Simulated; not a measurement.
# ReHg3: structure types compared, part 3 of 4

Aim: relax 2 candidate structures of ReHg3 by the same steps and rank them by energy.

DFT PBE, scalar-relativistic, plane waves, PAW.

### 9 A loose first relaxation (candidate B)

Input file input.yaml:

```yaml
crystal:
  lattice:
    - [4.4402505391, 0.0, 0.0]
    - [0.0, 4.4402505391, 0.0]
    - [0.0, 0.0, 4.4402505391]
  atoms:
    - { symbol: Re, position: [0.0, 0.0, 0.0] }
    - { symbol: Hg, position: [0.0, 0.5, 0.5] }
    - { symbol: Hg, position: [0.5, 0.0, 0.5] }
    - { symbol: Hg, position: [0.5, 0.5, 0.0] }
basis:
  ecutwfc: 420
kpoints:
  mp_grid: { grid: [4, 4, 4] }
hamiltonian:
  xc: pbe
scf:
  occupations: { method: gaussian, width: 0.1 }
  lower_state_search: "off"
output:
  forces: true
  stress: true
  eigenvalues: true
relax:
  adjacent_minimum: "off"
  f_tol: 0.04
  max_steps: 70
  cell: { stress_tol: 0.4 }
```

The run is started by

```bash
> dft run input.yaml --threads 1 --pin off --max-ram 2560MiB --backend cpu --events-out ev --progress --plain --runs-dir out
```

The program printed:

```text
Warning: RAYON_NUM_THREADS=1 ignored (pool sized by the plan → 1); use --threads N
Engine: dft, aarch64-unknown-linux-gnu
Pseudopotentials: kind: paw
Pseudopotential: Re, paw, valence charge 15, recommended cutoff 420 eV (normal), Re.paw
Pseudopotential: Hg, paw, valence charge 20, recommended cutoff 420 eV (normal), Hg.paw
Functional definition: PBE
  parameter kappa = 0.804
  parameter beta = 0.06672455060314922
  exchange = pbe_x(kappa = kappa, mu = beta*pi^2/3)
  correlation = pbe_c(beta = beta)
Crystal: 4 atoms, lattice volume = 87.543 Å³
Basis set: ecut = 420 eV, 1743 PW (Γ), exchange–correlation on 60×60×60 points (8 copies of the dense FFT grid, shifted against one another)
Bands: 45, of which v1, the nominal top of the filled ones, is band 38 counted from 1 (37 counted from 0)
Symmetry: 48 space group operations
Space group: Pm-3m (ITA 221), of the structure as read, at distance tolerance 4.4e-5 Å
k-points: 10 of 64
Non-local potential: Re, projectors of the file, l = 0: 3, l = 1: 2, l = 2: 2, l = 3: 1
Non-local potential: Hg, projectors of the file, l = 0: 3, l = 1: 2, l = 2: 2, l = 3: 1
PAW form: soft (Blöchl's): semilocal exchange-correlation on the pseudo side does not see the compensation charge
PAW one-centre angular grid: Re, 590 points (default); XC on 64 Gauss nodes
PAW one-centre angular grid: Hg, 590 points (default); XC on 64 Gauss nodes
Initial density: superposition of atomic densities (neutral atoms: chi_scale 0, normalization atom), corrected by the library's trained network
Initial wavefunctions: pseudopotential atomic-orbital guess
Functional: x = pbe(κ = 0.804, μ = 0.2195149727645171), c = pbe(β = 0.06672455060314922)
SCF iter   1: F=—  HF=-52304.541868 eV  |F-HF|=—  |Δ(HF+E_count)|=         —  Δρ=4.80e-3  dr2=1.56e-2  ethr=1.77e-3  ⟨swp⟩=7.0  Hψ=1562  notcnv=0  defer=2
preconditioner: auto → Kerker (q_TF=auto, 2.659 Å⁻¹)  [metal: Δε(μ)=0.055 eV  Ē_g=9.297 eV  σ=0.100 eV  W_gap=0.30  n_scr=26 (ndim 8)  ℏωp=26.0 eV  f_vac=0.000  D(μ)=5.21/eV (n_scr^D=56)]
SCF iter   2: F=—  HF=-52304.543017 eV  |F-HF|=—  |Δ(HF+E_count)|=   1.15e-3  Δρ=2.78e-3  dr2=5.68e-3  ethr=2.08e-5  ⟨swp⟩=1.8  Hψ=552  notcnv=0  defer=2
SCF iter   3: F=—  HF=-52304.542394 eV  |F-HF|=—  |Δ(HF+E_count)|=   6.23e-4  Δρ=3.81e-4  dr2=2.85e-4  ethr=7.57e-6  ⟨swp⟩=2.0  Hψ=475  notcnv=0  defer=2
SCF iter   4: F=—  HF=-52304.542358 eV  |F-HF|=—  |Δ(HF+E_count)|=   3.64e-5  Δρ=1.82e-4  dr2=4.96e-5  ethr=3.80e-7  ⟨swp⟩=2.4  Hψ=626  notcnv=0  defer=2
SCF iter   5: F=—  HF=-52304.542342 eV  |F-HF|=—  |Δ(HF+E_count)|=   1.63e-5  Δρ=5.53e-5  dr2=2.97e-6  ethr=6.61e-8  ⟨swp⟩=2.2  Hψ=647  notcnv=0  defer=2
SCF iter   6: F=—  HF=-52304.542342 eV  |F-HF|=—  |Δ(HF+E_count)|=   3.27e-7  Δρ=1.49e-5  dr2=3.54e-7  ethr=3.96e-9  ⟨swp⟩=2.1  Hψ=665  notcnv=0  defer=2
SCF iter   7: F=-52304.542342 eV  HF=-52304.542342 eV  |F-HF|=1.51e-8  |Δ(HF+E_count)|=   4.70e-8  Δρ=5.75e-6  dr2=4.55e-8  ethr=1.33e-10  ⟨swp⟩=8.3  Hψ=1678  notcnv=0
SCF 1 converged in 7 iterations: F = -52304.542342 eV  dr2 = 4.55e-8
relax step   1: F+E_penalty+E_count = -52304.54234191 eV  Δ(F+E_penalty+E_count) = +0.000e0 eV  max|allowed force component| = 6.193e-29 eV/Å  Δτ_max = 0.0000 Å  P = -10.880 GPa  Ω = 87.543 Å³  (7 SCF iters, dr2 threshold 1.00e-7 eV, accepted)
Crystal: 4 atoms, lattice volume = 75.354 Å³
Basis set: ecut = 420 eV, 1419 PW (Γ), exchange–correlation on 60×60×60 points (8 copies of the dense FFT grid, shifted against one another)
Initial density: handed on by an earlier stage of this run
Initial wavefunctions: those handed on with the density
iter 1 solved again at ethr=9.11e-4 eV; its pass at ethr=3.10e-3 eV (dr2=6.83e-1 eV) is discarded
SCF iter   1: F=—  HF=-52305.077210 eV  |F-HF|=—  |Δ(HF+E_count)|=         —  Δρ=1.82e-2  dr2=6.86e-1  ethr=9.11e-4  ⟨swp⟩=1.1  Hψ=1990  notcnv=0
preconditioner: auto → Kerker (q_TF=auto, 2.726 Å⁻¹)  [metal: Δε(μ)=0.080 eV  Ē_g=10.181 eV  σ=0.100 eV  W_gap=0.43  n_scr=26 (ndim 8)  ℏωp=28.1 eV  f_vac=0.000  D(μ)=4.34/eV (n_scr^D=32)]
SCF iter   2: F=—  HF=-52304.998024 eV  |F-HF|=—  |Δ(HF+E_count)|=   7.92e-2  Δρ=1.04e-2  dr2=2.55e-1  ethr=9.11e-4  ⟨swp⟩=1.5  Hψ=460  notcnv=0
SCF iter   3: F=—  HF=-52304.952577 eV  |F-HF|=—  |Δ(HF+E_count)|=   4.54e-2  Δρ=1.96e-3  dr2=4.81e-3  ethr=3.40e-4  ⟨swp⟩=1.8  Hψ=553  notcnv=0  defer=6
SCF iter   4: F=—  HF=-52304.951546 eV  |F-HF|=—  |Δ(HF+E_count)|=   1.03e-3  Δρ=4.95e-4  dr2=3.64e-4  ethr=6.41e-6  ⟨swp⟩=2.2  Hψ=677  notcnv=0  defer=6
SCF iter   5: F=—  HF=-52304.951472 eV  |F-HF|=—  |Δ(HF+E_count)|=   7.41e-5  Δρ=1.70e-4  dr2=2.80e-5  ethr=4.86e-7  ⟨swp⟩=2.0  Hψ=639  notcnv=0  defer=6
SCF iter   6: F=—  HF=-52304.951469 eV  |F-HF|=—  |Δ(HF+E_count)|=   3.75e-6  Δρ=4.99e-5  dr2=3.26e-6  ethr=3.73e-8  ⟨swp⟩=2.0  Hψ=620  notcnv=0  defer=6
SCF iter   7: F=-52304.951468 eV  HF=-52304.951469 eV  |F-HF|=2.81e-7  |Δ(HF+E_count)|=   8.53e-8  Δρ=1.75e-5  dr2=3.98e-7  ethr=5.33e-10  ⟨swp⟩=8.6  Hψ=1852  notcnv=0
SCF 2 converged in 7 iterations: F = -52304.951468 eV  dr2 = 3.98e-7
relax step   2: F+E_penalty+E_count = -52304.95146828 eV  Δ(F+E_penalty+E_count) = -4.091e-1 eV  max|allowed force component| = 1.091e-29 eV/Å  Δτ_max = 0.0000 Å  P = +2.795 GPa  Ω = 75.354 Å³  energy of the carried Pulay correction = +4.867e-3 eV  (7 SCF iters, dr2 threshold 4.00e-7 eV, accepted)
Crystal: 4 atoms, lattice volume = 77.560 Å³
Basis set: ecut = 420 eV, 1503 PW (Γ), exchange–correlation on 60×60×60 points (8 copies of the dense FFT grid, shifted against one another)
iter 1 solved again at ethr=7.58e-5 eV; its pass at ethr=3.10e-3 eV (dr2=5.68e-2 eV) is discarded
SCF iter   1: F=—  HF=-52304.969958 eV  |F-HF|=—  |Δ(HF+E_count)|=         —  Δρ=4.90e-3  dr2=5.53e-2  ethr=7.58e-5  ⟨swp⟩=1.0  Hψ=1916  notcnv=0
preconditioner: auto → Kerker (q_TF=auto, 2.713 Å⁻¹)  [metal: Δε(μ)=0.049 eV  Ē_g=10.167 eV  σ=0.100 eV  W_gap=0.27  n_scr=26 (ndim 8)  ℏωp=27.6 eV  f_vac=0.000  D(μ)=5.95/eV (n_scr^D=80)]
SCF iter   2: F=—  HF=-52304.964808 eV  |F-HF|=—  |Δ(HF+E_count)|=   5.15e-3  Δρ=2.51e-3  dr2=1.61e-2  ethr=7.37e-5  ⟨swp⟩=1.0  Hψ=450  notcnv=0
SCF iter   3: F=—  HF=-52304.962598 eV  |F-HF|=—  |Δ(HF+E_count)|=   2.21e-3  Δρ=4.39e-4  dr2=2.59e-4  ethr=2.15e-5  ⟨swp⟩=1.6  Hψ=461  notcnv=0
SCF iter   4: F=—  HF=-52304.962613 eV  |F-HF|=—  |Δ(HF+E_count)|=   1.57e-5  Δρ=9.42e-5  dr2=6.28e-6  ethr=3.45e-7  ⟨swp⟩=2.1  Hψ=536  notcnv=0
SCF iter   5: F=—  HF=-52304.962613 eV  |F-HF|=—  |Δ(HF+E_count)|=   5.53e-7  Δρ=2.13e-5  dr2=5.89e-7  ethr=8.37e-9  ⟨swp⟩=2.1  Hψ=673  notcnv=0
SCF iter   6: F=-52304.962613 eV  HF=-52304.962613 eV  |F-HF|=1.69e-8  |Δ(HF+E_count)|=   7.56e-8  Δρ=5.66e-6  dr2=4.12e-8  ethr=5.33e-10  ⟨swp⟩=4.9  Hψ=1503  notcnv=0
SCF 3 converged in 6 iterations: F = -52304.962613 eV  dr2 = 4.12e-8
relax step   3: F+E_penalty+E_count = -52304.96261265 eV  Δ(F+E_penalty+E_count) = -1.114e-2 eV  max|allowed force component| = 1.012e-29 eV/Å  Δτ_max = 0.0000 Å  P = -0.922 GPa  Ω = 77.560 Å³  energy of the carried Pulay correction = +3.932e-3 eV  (6 SCF iters, dr2 threshold 4.00e-7 eV, accepted)
Crystal: 4 atoms, lattice volume = 76.985 Å³
iter 1 solved again at ethr=3.45e-6 eV; its pass at ethr=3.10e-3 eV (dr2=2.58e-3 eV) is discarded
SCF iter   1: F=—  HF=-52304.964959 eV  |F-HF|=—  |Δ(HF+E_count)|=         —  Δρ=1.11e-3  dr2=2.79e-3  ethr=3.45e-6  ⟨swp⟩=2.5  Hψ=1815  notcnv=0
preconditioner: auto → Kerker (q_TF=auto, 2.716 Å⁻¹)  [metal: Δε(μ)=0.043 eV  Ē_g=10.168 eV  σ=0.100 eV  W_gap=0.23  n_scr=26 (ndim 8)  ℏωp=27.8 eV  f_vac=0.000  D(μ)=5.24/eV (n_scr^D=56)]
SCF iter   2: F=—  HF=-52304.964671 eV  |F-HF|=—  |Δ(HF+E_count)|=   2.89e-4  Δρ=5.97e-4  dr2=9.01e-4  ethr=3.45e-6  ⟨swp⟩=1.0  Hψ=450  notcnv=0
SCF iter   3: F=—  HF=-52304.964524 eV  |F-HF|=—  |Δ(HF+E_count)|=   1.47e-4  Δρ=1.05e-4  dr2=8.83e-6  ethr=1.20e-6  ⟨swp⟩=1.6  Hψ=464  notcnv=0
SCF iter   4: F=—  HF=-52304.964559 eV  |F-HF|=—  |Δ(HF+E_count)|=   3.54e-5  Δρ=2.53e-5  dr2=8.36e-7  ethr=1.18e-8  ⟨swp⟩=2.1  Hψ=696  notcnv=0
iter 5 did not close the SCF: its close was put off for the readings that it lacked (scf_convergence_deferred on its scf_iter line)
SCF iter   5: F=-52304.964559 eV  HF=-52304.964559 eV  |F-HF|=2.53e-8  |Δ(HF+E_count)|=   1.87e-7  Δρ=7.02e-6  dr2=5.87e-8  ethr=1.11e-9  ⟨swp⟩=2.5  Hψ=671  notcnv=0
SCF iter   6: F=-52304.964559 eV  HF=-52304.964559 eV  |F-HF|=4.31e-9  |Δ(HF+E_count)|=   8.48e-9  Δρ=2.20e-6  dr2=7.18e-9  ethr=7.82e-11  ⟨swp⟩=2.0  Hψ=1371  notcnv=0
SCF 4 converged in 6 iterations: F = -52304.964559 eV  dr2 = 7.18e-9
relax step   4: F+E_penalty+E_count = -52304.96455926 eV  Δ(F+E_penalty+E_count) = -1.947e-3 eV  max|allowed force component| = 7.941e-29 eV/Å  Δτ_max = 0.0000 Å  P = -0.021 GPa  Ω = 76.985 Å³  energy of the carried Pulay correction = +4.173e-3 eV  (6 SCF iters, dr2 threshold 4.00e-7 eV, accepted)
Initial wavefunctions: pseudopotential atomic-orbital guess (no wavefunctions were taken with the density)
iter 1 solved again at ethr=4.39e-8 eV; its pass at ethr=3.10e-3 eV (dr2=3.29e-5 eV) is discarded
SCF iter   1: F=—  HF=-52304.960440 eV  |F-HF|=—  |Δ(HF+E_count)|=         —  Δρ=3.67e-4  dr2=1.63e-5  ethr=4.39e-8  ⟨swp⟩=3.0  Hψ=2653  notcnv=0
preconditioner: auto → Kerker (q_TF=auto, 2.716 Å⁻¹)  [metal: Δε(μ)=0.044 eV  Ē_g=10.179 eV  σ=0.100 eV  W_gap=0.24  n_scr=26 (ndim 8)  ℏωp=27.8 eV  f_vac=0.000  D(μ)=5.39/eV (n_scr^D=56)]
SCF iter   2: F=—  HF=-52304.960487 eV  |F-HF|=—  |Δ(HF+E_count)|=   4.77e-5  Δρ=1.91e-4  dr2=4.08e-6  ethr=2.17e-8  ⟨swp⟩=2.0  Hψ=765  notcnv=0
SCF iter   3: F=—  HF=-52304.960483 eV  |F-HF|=—  |Δ(HF+E_count)|=   4.00e-6  Δρ=2.20e-5  dr2=1.05e-7  ethr=5.43e-9  ⟨swp⟩=2.0  Hψ=762  notcnv=0
iter 4 did not close the SCF: its close was put off for the readings that it lacked (scf_convergence_deferred on its scf_iter line)
SCF iter   4: F=-52304.960484 eV  HF=-52304.960484 eV  |F-HF|=8.00e-10  |Δ(HF+E_count)|=   4.85e-8  Δρ=1.88e-6  dr2=1.91e-9  ethr=1.40e-10  ⟨swp⟩=2.0  Hψ=656  notcnv=0
iter 5 did not close the SCF: its close was put off for the readings that it lacked (scf_convergence_deferred on its scf_iter line)
SCF iter   5: F=-52304.960484 eV  HF=-52304.960484 eV  |F-HF|=7.28e-12  |Δ(HF+E_count)|=  2.40e-10  Δρ=2.38e-7  dr2=4.13e-11  ethr=2.54e-12  ⟨swp⟩=2.4  Hψ=761  notcnv=0
SCF iter   6: F=-52304.960484 eV  HF=-52304.960484 eV  |F-HF|=0.00e0  |Δ(HF+E_count)|=    0.00e0  Δρ=6.53e-8  dr2=3.04e-12  ethr=1.00e-12  ⟨swp⟩=2.2  Hψ=1033  notcnv=0
SCF 5 converged in 6 iterations: F = -52304.960484 eV  dr2 = 3.04e-12
relax step   5: F+E_penalty+E_count = -52304.96048354 eV  Δ(F+E_penalty+E_count) = +4.076e-3 eV  max|allowed force component| = 1.102e-28 eV/Å  Δτ_max = 0.0000 Å  P = -0.029 GPa  Ω = 76.985 Å³  stress off target by 2.89e-2 GPa  SCF on the basis re-selected at this cell (its energy is not comparable with the rows above)  (6 SCF iters)
basis re-selected at this cell: Δ(F+E_penalty+E_count) = +4.076e-3 eV, ΔP = -0.008 GPa vs the last step (what re-selecting the basis moved, of the pressure what is left beyond the Pulay correction that the steps carried, after the strain that the cell walked since its last selection, with what the two solves' SCF thresholds leave and, on support functions, any second-order correction that the steps lacked; it is no measure of the basis error at this ecutwfc). This SCF's stress stands 2.89e-2 GPa from its target on what of the cell is left free (relax.cell.stress_tol is 4.00e-1 GPa) and its largest allowed force component is 1.10e-28 eV/Å (relax.f_tol is 4.00e-2 eV/Å): within both
SCF converged after 6 iterations
Free energy (F): -52304.960484 eV
Harris-Foulkes:  -52304.960484 eV  (|F-HF|=0.00e0)
Internal energy: -52304.933530 eV  (E = F + TS)
E sigma→0 (E₀):  -52304.947007 eV
Entropy (-TS):   -0.026954 eV (-6.738 meV/atom)
Fermi energy:    19.071572 eV
--- Per-component energies (eV) ---
  E_band       = -1090.055117
  E_kinetic    = 2347.203856
  E_local      = -7610.515346  (includes V_loc(G=0)·N_el)
  E_nonlocal   = 266.672964
  E_hartree    = 3228.360540
  E_xc         = -1063.911761
  E_vxc        = -1089.938512  (∫ρ·V_xc dr)
  E_paw        = -38489.106829  (= ΣΔE_a)
  E_vpaw       = -1460.201860  (= ΣTr[D̂ρ^β])
  E_aug_tail   = 0.002606  (compensation charges beyond the density's cutoff)
  E_ewald      = -10983.639560
  E_smearing   = -0.026954  (= −TS)
  E_closure    = 0.000000  (closes the sum)
  Σ components = -52304.960484   (vs F -52304.960484, Δ=0.00e0)
--- Forces (eV/Å), atoms counted from 1 ---
  atom   1  Re    -0.00000000     0.00000000    -0.00000000
  atom   2  Hg     0.00000000     0.00000000    -0.00000000
  atom   3  Hg    -0.00000000     0.00000000    -0.00000000
  atom   4  Hg     0.00000000    -0.00000000    -0.00000000
  max |Σ_I F_I| component: 1.31e-28 eV/Å
--- Stress (GPa, compression-positive) ---
       -0.028878      -0.000000       0.000000
       -0.000000      -0.028878       0.000000
        0.000000       0.000000      -0.028878
  P = ⅓ Tr σ = -0.0289 GPa (-0.289 kbar)
--- Band table (eV; the first three rows and the last of 10) ---
  k-point 0: bands = ["-96.4412", "-96.4374", "-96.4374", "-60.5990", "-44.9314", "-44.9314", "-44.9314", "-44.8558", "-44.8558", "-44.8558", "-44.8497", "-44.8497", "-44.8497", "-22.4970", "-22.4970", "-22.4970", "8.5172", "9.8215", "10.1386", "10.1386", "10.1386", "10.3781", "10.3781", "11.6872", "11.6872", "11.6872", "12.3240", "12.3240", "12.9135", "13.0806", "13.0806", "13.0806", "17.5735", "17.5735", "18.6532", "18.6532", "18.6532", "19.4203", "19.4203", "19.4203", "22.4741", "22.4741", "23.4976", "26.3915", "26.3915"]
  k-point 1: bands = ["-96.4407", "-96.4379", "-96.4374", "-60.5990", "-44.9283", "-44.9283", "-44.9255", "-44.8571", "-44.8571", "-44.8559", "-44.8559", "-44.8515", "-44.8515", "-22.4997", "-22.4971", "-22.4971", "9.1228", "10.1240", "10.2583", "10.4200", "10.4200", "10.5327", "10.7206", "11.5445", "11.7363", "11.7363", "12.0771", "12.3359", "12.4867", "12.4867", "12.6715", "13.0811", "14.8844", "17.6457", "17.8774", "17.8774", "18.7149", "19.3646", "20.9170", "20.9170", "21.0990", "22.9472", "25.9189", "25.9189", "26.0666"]
  k-point 2: bands = ["-96.4399", "-96.4387", "-96.4374", "-60.5990", "-44.9250", "-44.9250", "-44.9183", "-44.8634", "-44.8595", "-44.8595", "-44.8560", "-44.8524", "-44.8524", "-22.5024", "-22.4974", "-22.4974", "10.0242", "10.4124", "10.5609", "10.9407", "11.0563", "11.0563", "11.2547", "11.3673", "11.3827", "11.3827", "11.9987", "11.9987", "12.1005", "12.1517", "12.1623", "12.4357", "13.0816", "17.4131", "17.4131", "17.7647", "18.5977", "19.3110", "20.0502", "22.8822", "23.2269", "23.2269", "23.7695", "23.7695", "25.2975"]
  k-point 9: bands = ["-96.4387", "-96.4387", "-96.4387", "-60.5989", "-44.9683", "-44.8931", "-44.8931", "-44.8847", "-44.8847", "-44.8847", "-44.8347", "-44.8347", "-44.8347", "-22.5001", "-22.5001", "-22.5001", "9.9562", "9.9562", "9.9562", "10.0444", "11.1603", "11.1603", "11.1603", "11.6609", "11.6609", "11.6609", "12.0029", "12.0029", "12.9062", "12.9062", "12.9062", "16.1187", "16.1187", "16.1187", "16.2735", "17.1977", "17.1977", "17.1977", "19.3446", "19.3446", "21.1188", "21.5150", "21.5150", "21.5150", "31.2062"]
--- Relaxed structure (4 steps of the walk, 4 accepted, 1 SCFs on fresh bases) ---
  F+E_penalty+E_count = -52304.96048354 eV   max|allowed force component| = 1.102e-28 eV/Å   (the final SCF, on the basis selected at the relaxed cell)
  cell:  # Å, volume = 76.9854 Å³
    - [4.254051912534805, 3.7716128077583367e-34, 9.629649721936178e-35]
    - [3.7716128077583367e-34, 4.254051912534805, 1.2839532962581572e-34]
    - [2.246918268451775e-34, 1.2839532962581572e-34, 4.254051912534805]
  atoms:
    - { symbol: Re, position: [-9.623684579239856e-35, -5.195886040447044e-36, -9.036323548679307e-37] }
    - { symbol: Hg, position: [8.810415459864743e-35, 0.49999999999999994, 0.49999999999999994] }
    - { symbol: Hg, position: [0.49999999999999994, -1.5813566209868302e-36, 0.49999999999999994] }
    - { symbol: Hg, position: [0.49999999999999994, 0.49999999999999994, 9.036323548712155e-37] }
```

Wall time 11 s (1 thread of Arm Neoverse V2, shared host); peak memory 0.35 GiB.

Relaxation path:

| step | E - E(step 1) (eV/cell) | largest force component (eV/Å) | pressure (GPa) | volume (Å³) |
| --- | --- | --- | --- | --- |
| 1 | 0.0000 | 0.0000 | -10.88 | 87.54 |
| 2 | -0.4091 | 0.0000 | 2.79 | 75.35 |
| 3 | -0.4203 | 0.0000 | -0.92 | 77.56 |
| 4 | -0.4222 | 0.0000 | -0.02 | 76.99 |
| 5 | -0.4181 | 0.0000 | -0.03 | 76.99 |

Step 1 is the start. Step 5 repeats the geometry before it on a plane-wave basis chosen anew for that cell, so its energy need not be comparable with the rows above.

|  | before | after | change |
| --- | --- | --- | --- |
| a (Å) | 4.440 | 4.254 | -4.2 % |
| b (Å) | 4.440 | 4.254 | -4.2 % |
| c (Å) | 4.440 | 4.254 | -4.2 % |
| volume (Å³/atom) | 21.89 | 19.25 | -12.1 % |
| shortest distance (Å) | 3.140 | 3.008 | -4.2 % |
| space group (0.01 Å) | Pm-3m | Pm-3m | same |

Forces and stress were held to the start's 48 operations: a distortion of lower symmetry was not tested.

[end of part 3 of 4]
